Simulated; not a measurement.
# Si58B6 defect cell: relaxing cell and atoms

The task, for Si58B6 defect cell: 3 runs in a chain (relaxing cell and atoms).

Method: DFT PBEsol, scalar-relativistic, plane waves, PAW, and further levels as typed in the inputs.

### 1 The structure to begin with

Symmetry: P1, No. 1, triclinic system. Conventional cell: a = 10.867 Å, b = 10.867 Å, c = 10.867 Å, α = 90.00°, β = 90.00°, γ = 90.00°. B (site symmetry 1) has 4 Si at 2.34 to 2.37 Å as nearest neighbours. B (site symmetry 1) has 4 Si at 2.34 to 2.36 Å as nearest neighbours. Around B (site symmetry 1) lie 4 Si at 2.35 to 2.36 Å. B (site symmetry 1) is surrounded by 4 Si at 2.33 to 2.37 Å. Around Si (site symmetry 1) lie 4 Si at 2.35 to 2.36 Å. Si (site symmetry 1) has 3 Si at 2.33 to 2.35 Å and 1 B at 2.36 Å as nearest neighbours. Only part of the 64 independent sites is listed.

Structure file:

```cif
data_structure
_symmetry_space_group_name_H-M 'P1'
_symmetry_Int_Tables_number 1
_cell_length_a 10.8672
_cell_length_b 10.8672
_cell_length_c 10.8672
_cell_angle_alpha 90.000
_cell_angle_beta 90.000
_cell_angle_gamma 90.000
_cell_volume 1283.37
loop_
_atom_site_label
_atom_site_type_symbol
_atom_site_symmetry_multiplicity
_atom_site_Wyckoff_symbol
_atom_site_fract_x
_atom_site_fract_y
_atom_site_fract_z
_atom_site_occupancy
B1 B 1 a 0.50041 0.49970 0.00224 1
B2 B 1 a 0.74977 0.50010 0.25146 1
B3 B 1 a 0.12416 0.37446 0.87517 1
B4 B 1 a 0.37470 0.12390 0.37481 1
B5 B 1 a 0.37467 0.87556 0.62347 1
B6 B 1 a 0.99936 0.25106 0.25171 1
Si1 Si 1 a 0.99861 0.00059 0.99910 1
Si2 Si 1 a 0.24921 0.99920 0.24961 1
Si3 Si 1 a 0.25092 0.25066 0.00005 1
Si4 Si 1 a 0.12467 0.12500 0.12490 1
Si5 Si 1 a 0.12573 0.37442 0.37499 1
Si6 Si 1 a 0.37491 0.37495 0.12523 1
Si7 Si 1 a 0.00018 0.00123 0.49992 1
Si8 Si 1 a 0.00144 0.24972 0.74956 1
Si9 Si 1 a 0.25009 0.00033 0.75025 1
Si10 Si 1 a 0.25119 0.25105 0.50045 1
Si11 Si 1 a 0.12469 0.12491 0.62630 1
Si12 Si 1 a 0.37520 0.12379 0.87437 1
Si13 Si 1 a 0.37447 0.37606 0.62490 1
Si14 Si 1 a 0.00208 0.50060 0.00011 1
Si15 Si 1 a 0.99960 0.75089 0.24978 1
Si16 Si 1 a 0.24924 0.50052 0.25001 1
Si17 Si 1 a 0.25109 0.74993 0.99737 1
Si18 Si 1 a 0.12573 0.62327 0.12642 1
Si19 Si 1 a 0.12668 0.87461 0.37393 1
Si20 Si 1 a 0.37371 0.62580 0.37481 1
Si21 Si 1 a 0.37445 0.87478 0.12692 1
Si22 Si 1 a 0.00032 0.50069 0.50071 1
Si23 Si 1 a 0.00094 0.75098 0.74935 1
Si24 Si 1 a 0.24980 0.49930 0.74935 1
Si25 Si 1 a 0.25105 0.74954 0.49993 1
Si26 Si 1 a 0.12436 0.62445 0.62573 1
Si27 Si 1 a 0.12459 0.87456 0.87545 1
Si28 Si 1 a 0.37546 0.62573 0.87516 1
Si29 Si 1 a 0.49839 0.00058 0.00046 1
Si30 Si 1 a 0.50094 0.24922 0.25232 1
Si31 Si 1 a 0.74887 0.00067 0.25004 1
Si32 Si 1 a 0.74955 0.25075 0.99974 1
Si33 Si 1 a 0.62285 0.12393 0.12542 1
Si34 Si 1 a 0.62706 0.37364 0.37498 1
Si35 Si 1 a 0.87633 0.12556 0.37465 1
Si36 Si 1 a 0.87369 0.37336 0.12431 1
Si37 Si 1 a 0.49966 0.99793 0.49844 1
Si38 Si 1 a 0.50028 0.24962 0.74931 1
Si39 Si 1 a 0.74963 0.99925 0.75085 1
Si40 Si 1 a 0.75151 0.25191 0.50065 1
Si41 Si 1 a 0.62569 0.12635 0.62660 1
Si42 Si 1 a 0.62635 0.37612 0.87442 1
Si43 Si 1 a 0.87353 0.12581 0.87491 1
Si44 Si 1 a 0.87495 0.37418 0.62380 1
Si45 Si 1 a 0.50129 0.75043 0.24902 1
Si46 Si 1 a 0.75036 0.75028 0.00048 1
Si47 Si 1 a 0.62706 0.62497 0.12382 1
Si48 Si 1 a 0.62503 0.87441 0.37550 1
Si49 Si 1 a 0.87519 0.62532 0.37448 1
Si50 Si 1 a 0.87538 0.87453 0.12548 1
Si51 Si 1 a 0.49972 0.49897 0.50046 1
Si52 Si 1 a 0.49935 0.75133 0.75041 1
Si53 Si 1 a 0.75043 0.50009 0.74995 1
Si54 Si 1 a 0.74780 0.75112 0.49925 1
Si55 Si 1 a 0.62588 0.62441 0.62487 1
Si56 Si 1 a 0.62479 0.87404 0.87484 1
Si57 Si 1 a 0.87544 0.62462 0.87384 1
Si58 Si 1 a 0.87447 0.87523 0.62606 1
```

### 2 Relaxing cell and atoms: Si58B6 defect cell, no spin

Contents of input.yaml:

```yaml
crystal:
  lattice:
    - [10.8672, 0.0, 0.0]
    - [0.0, 10.8672, 0.0]
    - [0.0, 0.0, 10.8672]
  atoms:
    - { symbol: B, position: [0.5004060176, 0.4996955332, 0.0022367962] }
    - { symbol: B, position: [0.7497680248, 0.500100863, 0.2514561995] }
    - { symbol: B, position: [0.1241633241, 0.3744555758, 0.8751726325] }
    - { symbol: B, position: [0.3746964536, 0.1239024177, 0.3748114726] }
    - { symbol: B, position: [0.3746698055, 0.8755553147, 0.6234680612] }
    - { symbol: B, position: [-0.0006443049, 0.2510595103, 0.2517091164] }
    - { symbol: Si, position: [-0.0013905878, 0.0005933888, -0.0009023556] }
    - { symbol: Si, position: [0.2492115235, -0.0008023034, 0.2496112081] }
    - { symbol: Si, position: [0.2509169242, 0.2506555702, 5.44245e-05] }
    - { symbol: Si, position: [0.1246656812, 0.1250030264, 0.1249025228] }
    - { symbol: Si, position: [0.1257297679, 0.3744188276, 0.3749942994] }
    - { symbol: Si, position: [0.3749069976, 0.374951866, 0.1252293301] }
    - { symbol: Si, position: [0.0001818869, 0.001228328, 0.499920057] }
    - { symbol: Si, position: [0.0014369224, 0.249718554, 0.7495603914] }
    - { symbol: Si, position: [0.2500926993, 0.0003270746, 0.7502480974] }
    - { symbol: Si, position: [0.251188865, 0.2510484237, 0.5004549842] }
    - { symbol: Si, position: [0.1246905033, 0.1249074147, 0.6263006092] }
    - { symbol: Si, position: [0.3752035981, 0.1237938263, 0.8743654619] }
    - { symbol: Si, position: [0.3744685722, 0.3760602591, 0.6249013877] }
    - { symbol: Si, position: [0.0020797508, 0.5006042214, 0.0001148473] }
    - { symbol: Si, position: [-0.0004009348, 0.7508945996, 0.2497784976] }
    - { symbol: Si, position: [0.2492416414, 0.5005227959, 0.2500117402] }
    - { symbol: Si, position: [0.251094174, 0.7499322794, -0.0026314855] }
    - { symbol: Si, position: [0.1257263752, 0.6232721024, 0.1264159638] }
    - { symbol: Si, position: [0.1266760203, 0.8746070456, 0.373928241] }
    - { symbol: Si, position: [0.3737144122, 0.625803017, 0.3748140108] }
    - { symbol: Si, position: [0.374449389, 0.8747760051, 0.1269218517] }
    - { symbol: Si, position: [0.0003192352, 0.5006862181, 0.5007149105] }
    - { symbol: Si, position: [0.0009371514, 0.7509766558, 0.7493462286] }
    - { symbol: Si, position: [0.2498019841, 0.4992999482, 0.7493455874] }
    - { symbol: Si, position: [0.2510504157, 0.7495382844, 0.4999271649] }
    - { symbol: Si, position: [0.124362461, 0.6244539506, 0.6257253367] }
    - { symbol: Si, position: [0.1245901152, 0.8745563529, 0.8754541719] }
    - { symbol: Si, position: [0.3754605486, 0.6257291875, 0.8751571375] }
    - { symbol: Si, position: [0.4983862072, 0.000579999, 0.0004585627] }
    - { symbol: Si, position: [0.5009368905, 0.2492210794, 0.2523196478] }
    - { symbol: Si, position: [0.748865958, 0.0006689426, 0.250042288] }
    - { symbol: Si, position: [0.7495517404, 0.2507510052, -0.0002589721] }
    - { symbol: Si, position: [0.6228507603, 0.1239258701, 0.1254211371] }
    - { symbol: Si, position: [0.6270593765, 0.3736369449, 0.3749844069] }
    - { symbol: Si, position: [0.8763349653, 0.1255584422, 0.3746543536] }
    - { symbol: Si, position: [0.8736915447, 0.3733609842, 0.1243117769] }
    - { symbol: Si, position: [0.4996609895, -0.002069639, 0.4984414798] }
    - { symbol: Si, position: [0.5002794174, 0.2496236452, 0.7493054047] }
    - { symbol: Si, position: [0.7496250008, -0.0007477775, 0.7508535006] }
    - { symbol: Si, position: [0.7515090861, 0.2519081415, 0.5006531562] }
    - { symbol: Si, position: [0.62568753, 0.1263463408, 0.626599721] }
    - { symbol: Si, position: [0.6263482819, 0.3761155435, 0.8744159926] }
    - { symbol: Si, position: [0.8735279571, 0.1258071562, 0.8749136554] }
    - { symbol: Si, position: [0.8749487715, 0.3741815548, 0.6238028642] }
    - { symbol: Si, position: [0.5012902741, 0.750427986, 0.2490199567] }
    - { symbol: Si, position: [0.7503592651, 0.7502812134, 0.000480206] }
    - { symbol: Si, position: [0.6270550563, 0.6249680671, 0.1238224904] }
    - { symbol: Si, position: [0.6250336265, 0.8744052225, 0.3755047923] }
    - { symbol: Si, position: [0.8751937412, 0.625318851, 0.3744781994] }
    - { symbol: Si, position: [0.8753806673, 0.8745304623, 0.1254759822] }
    - { symbol: Si, position: [0.499723015, 0.4989708421, 0.5004587416] }
    - { symbol: Si, position: [0.4993502523, 0.7513286597, 0.7504076085] }
    - { symbol: Si, position: [0.7504303824, 0.5000932575, 0.7499453843] }
    - { symbol: Si, position: [0.7478037602, 0.7511246416, 0.499251038] }
    - { symbol: Si, position: [0.6258799524, 0.6244124424, 0.624868295] }
    - { symbol: Si, position: [0.6247937005, 0.8740443764, 0.8748419933] }
    - { symbol: Si, position: [0.8754383339, 0.6246188731, 0.8738367902] }
    - { symbol: Si, position: [0.8744725269, 0.875229882, 0.6260556556] }
scf:
  occupations: { method: gaussian, width: 0.1 }
output:
  forces: true
  stress: false
  eigenvalues: true
hamiltonian:
  xc: pbesol
relax:
  f_tol: 0.01
  max_steps: 80
  cell: { stress_tol: 0.05, fix: [a, b, angles] }
kpoints:
  mp_grid: { grid: [2, 2, 2], shift: [0.5, 0.5, 0.5] }
```

On the command line:

```bash
$ dft run input.yaml --threads 8 --pin off --max-ram 20480MiB --backend cpu --events-out ev --progress --plain --runs-dir out
```

Output:

```text
Warning: RAYON_NUM_THREADS=8 ignored (pool sized by the plan → 8); use --threads N
Engine: dft, x86_64-unknown-linux-gnu
Pseudopotentials: kind: paw
Pseudopotential: B, paw, valence charge 3, recommended cutoff 420 eV (normal), B.paw
Pseudopotential: Si, paw, valence charge 4, recommended cutoff 420 eV (normal), Si.paw
Functional definition: PBEsol
  exchange = pbesol_x
  correlation = pbesol_c
Crystal: 64 atoms, lattice volume = 1283.373 Å³
Basis set: ecut = 420 eV, 25173 PW (Γ), exchange–correlation on 150×150×150 points (8 copies of the dense FFT grid, shifted against one another)
Bands: 189, of which v1, the nominal top of the filled ones, is band 125 counted from 1 (124 counted from 0)
Symmetry: 1 space group operations
Space group: P1 (ITA 1), of the structure as read, at distance tolerance 1.1e-4 Å
k-points: 4 of 8 (time reversal used)
Non-local potential: B, projectors of the file, l = 0: 2, l = 1: 2, l = 2: 1
Non-local potential: Si, projectors of the file, l = 0: 2, l = 1: 2, l = 2: 2
PAW form: soft (Blöchl's): semilocal exchange-correlation on the pseudo side does not see the compensation charge
PAW frozen core: B, regenerated for the run's functional, and the local potential with it (the file was generated under x = pbe(κ = 0.804, μ = 0.2195149727645171), c = pbe(β = 0.06672455060314922))
PAW frozen core: Si, regenerated for the run's functional, and the local potential with it (the file was generated under x = pbe(κ = 0.804, μ = 0.2195149727645171), c = pbe(β = 0.06672455060314922))
PAW one-centre angular grid: B, 110 points (default); XC on 64 Gauss nodes
PAW one-centre angular grid: Si, 110 points (default); XC on 64 Gauss nodes
Initial density: superposition of atomic densities (neutral atoms: chi_scale 0, normalization atom), corrected by the library's trained network
Initial wavefunctions: pseudopotential atomic-orbital guess
Functional: x = pbesol(κ = 0.804, μ = 0.12345679012345678), c = pbesol(β = 0.046)
SCF iter   1: F=—  HF=-36948.980159 eV  |F-HF|=—  |Δ(HF+E_count)|=         —  Δρ=5.14e-3  dr2=9.20e-1  ethr=1.77e-3  ⟨swp⟩=6.5  Hψ=3741  notcnv=0  defer=62
preconditioner: auto → Kerker (q_TF=auto, 2.077 Å⁻¹)  [metal: Δε(μ)=0.023 eV  Ē_g=7.631 eV  σ=0.100 eV  W_gap=0.13  n_scr=178 (ndim 8)  ℏωp=16.4 eV  f_vac=0.000  D(μ)=20.01/eV (n_scr^D=92)]
SCF iter   2: F=—  HF=-36948.851462 eV  |F-HF|=—  |Δ(HF+E_count)|=   1.29e-1  Δρ=2.74e-3  dr2=2.43e-1  ethr=3.68e-4  ⟨swp⟩=1.0  Hψ=872  notcnv=0  defer=84
SCF iter   3: F=—  HF=-36948.808526 eV  |F-HF|=—  |Δ(HF+E_count)|=   4.29e-2  Δρ=7.38e-4  dr2=1.72e-2  ethr=9.72e-5  ⟨swp⟩=3.0  Hψ=911  notcnv=0  defer=84
SCF iter   4: F=—  HF=-36948.808096 eV  |F-HF|=—  |Δ(HF+E_count)|=   4.30e-4  Δρ=2.33e-4  dr2=1.16e-3  ethr=6.89e-6  ⟨swp⟩=3.0  Hψ=1062  notcnv=0  defer=84
SCF iter   5: F=—  HF=-36948.808592 eV  |F-HF|=—  |Δ(HF+E_count)|=   4.97e-4  Δρ=7.79e-5  dr2=1.83e-4  ethr=4.65e-7  ⟨swp⟩=2.0  Hψ=898  notcnv=0  defer=84
SCF iter   6: F=—  HF=-36948.808621 eV  |F-HF|=—  |Δ(HF+E_count)|=   2.81e-5  Δρ=1.86e-5  dr2=1.18e-5  ethr=7.31e-8  ⟨swp⟩=2.0  Hψ=911  notcnv=0  defer=84
SCF iter   7: F=—  HF=-36948.807733 eV  |F-HF|=—  |Δ(HF+E_count)|=   8.88e-4  Δρ=5.50e-6  dr2=1.98e-6  ethr=4.72e-9  ⟨swp⟩=2.0  Hψ=1018  notcnv=0  defer=84
SCF iter   8: F=—  HF=-36948.807733 eV  |F-HF|=—  |Δ(HF+E_count)|=   3.21e-8  Δρ=2.74e-6  dr2=5.01e-7  ethr=7.93e-10  ⟨swp⟩=2.0  Hψ=832  notcnv=0  defer=84
SCF iter   9: F=-36948.807733 eV  HF=-36948.807733 eV  |F-HF|=1.59e-8  |Δ(HF+E_count)|=   2.27e-8  Δρ=8.86e-7  dr2=3.39e-8  ethr=4.00e-11  ⟨swp⟩=15.2  Hψ=5208  notcnv=0
SCF 1 converged in 9 iterations: F = -36948.807733 eV  dr2 = 3.39e-8
relax step   1: F+E_penalty+E_count = -36948.80773293 eV  Δ(F+E_penalty+E_count) = +0.000e0 eV  max|allowed force component| = 2.287e0 eV/Å  Δτ_max = 0.0000 Å  P = -4.915 GPa  Ω = 1283.373 Å³  fix = [a, b, alpha, beta, gamma]  reactions: a -4.997, b -4.788 GPa; alpha -0.057, beta -0.193, gamma +0.148 GPa/rad  (9 SCF iters, dr2 threshold 1.00e-7 eV, accepted)
[... 14 lines left out ...]
[... 121 lines left out ...]
    - { symbol: Si, position: [0.000963070066941246, 0.006760018204509881, 0.49694769467189737] }
    - { symbol: Si, position: [0.01902978636725038, 0.26347709867812, 0.7637008769446171] }
    - { symbol: Si, position: [0.26537295414496315, -0.012923355044275796, 0.7342093467149082] }
    - { symbol: Si, position: [0.261548242935996, 0.23582253874604056, 0.48236241579678063] }
    - { symbol: Si, position: [0.13165000523741235, 0.127370224306131, 0.6267339063805586] }
    - { symbol: Si, position: [0.366473613471063, 0.12830113046743835, 0.8747969399786618] }
    - { symbol: Si, position: [0.3687712489420491, 0.37290266696593205, 0.622889588188748] }
    - { symbol: Si, position: [0.010025231880937385, 0.4800759163116592, -0.006611706194311853] }
    - { symbol: Si, position: [-0.0011356055574765684, 0.7455279747946809, 0.2528239258876405] }
    - { symbol: Si, position: [0.2504622874726238, 0.4940051548264771, 0.24925969045054938] }
    - { symbol: Si, position: [0.25595812175202937, 0.7462360064717263, -0.00034539735112885613] }
    - { symbol: Si, position: [0.12323632711230771, 0.6198578520021942, 0.1213181356495761] }
    - { symbol: Si, position: [0.13098631867384722, 0.8770971889991918, 0.37613788642178736] }
    - { symbol: Si, position: [0.37269255557657316, 0.6272135353503275, 0.3772092562325789] }
    - { symbol: Si, position: [0.3734746755320214, 0.8777420715439342, 0.13166372865679965] }
    - { symbol: Si, position: [0.001117519353152887, 0.49847064794314894, 0.49248991760004135] }
    - { symbol: Si, position: [0.0017892964333336224, 0.749475165621939, 0.7496728489444182] }
    - { symbol: Si, position: [0.23999255633312702, 0.4869606407407943, 0.7683134465008148] }
    - { symbol: Si, position: [0.2639090218310705, 0.7648313171270029, 0.5156045580130311] }
    - { symbol: Si, position: [0.1315950750845876, 0.6223690119843037, 0.6251762527777687] }
    - { symbol: Si, position: [0.13065130986293497, 0.8773391009554083, 0.8737783242653266] }
    - { symbol: Si, position: [0.3897486411658588, 0.6089628818925552, 0.8862171893804079] }
    - { symbol: Si, position: [0.49761176026368836, 0.0020965758243885646, -0.0005258108554108976] }
    - { symbol: Si, position: [0.4856391416027099, 0.241391775889717, 0.26277479405318055] }
    - { symbol: Si, position: [0.752687531593806, 0.004307656048721918, 0.2540594222545856] }
    - { symbol: Si, position: [0.7504922262895383, 0.25830569764718914, 0.0066948968288477444] }
    - { symbol: Si, position: [0.6226013967373286, 0.12906189240653979, 0.1293595739392754] }
    - { symbol: Si, position: [0.6363792327610254, 0.3831654006429248, 0.357185312728152] }
    - { symbol: Si, position: [0.8893910237147704, 0.1426591138975319, 0.3596369561097216] }
    - { symbol: Si, position: [0.8777657144633475, 0.3756394691969426, 0.14857724291289084] }
    - { symbol: Si, position: [0.4713956631555316, 0.0005133002960418272, 0.4989546029401789] }
    - { symbol: Si, position: [0.5007488199509667, 0.25294016833988425, 0.7531766763670137] }
    - { symbol: Si, position: [0.749257567050736, 0.002265534249554286, 0.7484683687960206] }
    - { symbol: Si, position: [0.7508027455996529, 0.25064275784856216, 0.4948373392802604] }
    - { symbol: Si, position: [0.6182797453639707, 0.12274710990095074, 0.617439752441021] }
    - { symbol: Si, position: [0.6121242051710866, 0.3892195087698558, 0.8931732813427586] }
    - { symbol: Si, position: [0.8777436094683334, 0.13240507951633262, 0.8754172241631906] }
    - { symbol: Si, position: [0.8773498030529808, 0.3740358482951551, 0.6293157287723558] }
    - { symbol: Si, position: [0.5068704169277551, 0.7426937498679338, 0.24424709773550102] }
    - { symbol: Si, position: [0.7437741825664124, 0.7406141385711479, 0.004547188519023972] }
    - { symbol: Si, position: [0.6277942938803177, 0.5916822808815771, 0.12494811103465572] }
    - { symbol: Si, position: [0.6181839309892412, 0.8801123137826452, 0.3780262015657764] }
    - { symbol: Si, position: [0.8578089312006022, 0.6059367632743213, 0.3566922411773071] }
    - { symbol: Si, position: [0.8733186537343275, 0.8731934507016904, 0.12430419393987624] }
    - { symbol: Si, position: [0.5019874426384514, 0.49656189841260884, 0.49680717823277143] }
    - { symbol: Si, position: [0.48067823729683473, 0.7612145288783574, 0.7384304405807398] }
    - { symbol: Si, position: [0.7450808543936059, 0.5003618014997949, 0.7539665906523659] }
    - { symbol: Si, position: [0.7490060082488755, 0.7466683544161412, 0.49259041771402456] }
    - { symbol: Si, position: [0.6199539443322725, 0.6296436111416136, 0.626626244716915] }
    - { symbol: Si, position: [0.6215671518195139, 0.8704453075454706, 0.872046923114274] }
    - { symbol: Si, position: [0.8795408394292218, 0.6193241280954808, 0.8800972741070916] }
    - { symbol: Si, position: [0.8749230705800042, 0.8745761324201856, 0.6198947197050869] }
```

Run time: 2.2 min. Hardware: 8 threads of Intel Xeon Platinum 8259CL at 2.50GHz (Skylake/Cascade Lake), shared host; peak memory 4.4 GiB.

Step by step:

```csv
step,energy from step 1 (eV/cell),largest force component (eV/Å),pressure (GPa),volume (Å³)
1,0.0000,2.2872,-4.92,1283.37
2,-6.6045,1.1742,-3.55,1233.40
3,-8.0851,0.3340,-3.27,1218.97
4,-8.2000,0.0792,-2.85,1211.05
5,-8.2036,0.0095,-2.89,1211.75
6,-8.1953,0.0097,-2.91,1211.75
```

Step 1 is the start. Step 6 repeats the geometry before it on a plane-wave basis chosen anew for that cell, so its energy need not be comparable with the rows above.

|  | before | after | change |
| --- | --- | --- | --- |
| a (Å) | 10.867 | 10.867 | 0.0 % |
| b (Å) | 10.867 | 10.867 | 0.0 % |
| c (Å) | 10.867 | 10.261 | -5.6 % |
| volume (Å³/atom) | 20.05 | 18.93 | -5.6 % |
| shortest distance (Å) | 2.314 | 2.046 | -11.6 % |
| space group (0.01 Å) | P1 | P1 | same |

[end of part 1 of 3]
